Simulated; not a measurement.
# TlBr: the cost of one run

Method: DFT PBE, scalar-relativistic, plane waves, PAW, unless a step names another level.

3 further runs of the same task are left out: 1 that didn't finish, 2 set aside as unsound or not needed.

### Step 1. The starting structure

Symmetry: Cmmm, No. 65, orthorhombic system. The conventional cell has a = 6.516 Å, b = 6.524 Å, c = 23.800 Å, α = 90.00°, β = 90.00°, γ = 90.00°. Around Tl (site symmetry mmm) lie 4 Br at 3.26 Å. Br (site symmetry mmm) has 4 Tl at 3.26 Å as nearest neighbours.

As a file:

```
CELL_PARAMETERS angstrom
4.58672 0.46575 0.00000
-0.46044 4.58725 0.00000
0.00000 0.00000 23.80000
ATOMIC_POSITIONS crystal
Tl 0.50000 0.50000 0.29412
Br 0.00000 0.00000 0.29412
```

The cell was relaxed beforehand at this level, from a generated guess; it needn't be the stable form of this composition. At a tolerance of 0.02 Å it has layer group p4/mmm (No. 61); it has 10.63 Å²/atom, an uncorrected energy of -0.75 eV/atom over the elements.

Only a and b are periodic; c spans vacuum, so the box's volume, pressure and space group aren't properties of the sheet.

### Step 2. Electronic structure at the relaxed geometry

The input, input.yaml:

```yaml
crystal:
  lattice:
    - [4.5867164667, 0.4657503952, 0.0]
    - [-0.4604358024, 4.5872530177, 0.0]
    - [0.0, 0.0, 23.8]
  atoms:
    - { symbol: Tl, position: [0.5, 0.5, 0.2941176471] }
    - { symbol: Br, position: [0.0, 0.0, 0.2941176471] }
  periodic: [true, true, false]
basis:
  ecutwfc: 420
kpoints:
  mp_grid: { grid: [6, 6, 1] }
  band_path:
    path: [[0.0, 0.0, 0.0], [0.5, 0.5, 0.0], [0.50057864, 0.49942136, 0.0]]
    npoints: 14
hamiltonian:
  xc: pbe
scf:
  occupations: { method: gaussian, width: 0.02 }
  n_extra_bands: 6
output:
  forces: true
  stress: true
  eigenvalues: true
  populations: true
  dos: { projected: true, de: 0.02, nscf_kmesh: { grid: [9, 9, 1] } }
  bader: true
  write_density: true
  write_potential: true
  elf: true
  volumetric_format: npy
```

Command:

```
$ dft run input.yaml --threads 1 --pin off --max-ram 2048MiB --backend cpu --events-out ev --progress --plain --runs-dir out
```

Q: Estimate wall time and peak memory on 1 thread of Arm Neoverse V2, shared host.

About 31 s, with a peak of 0.55 GiB.
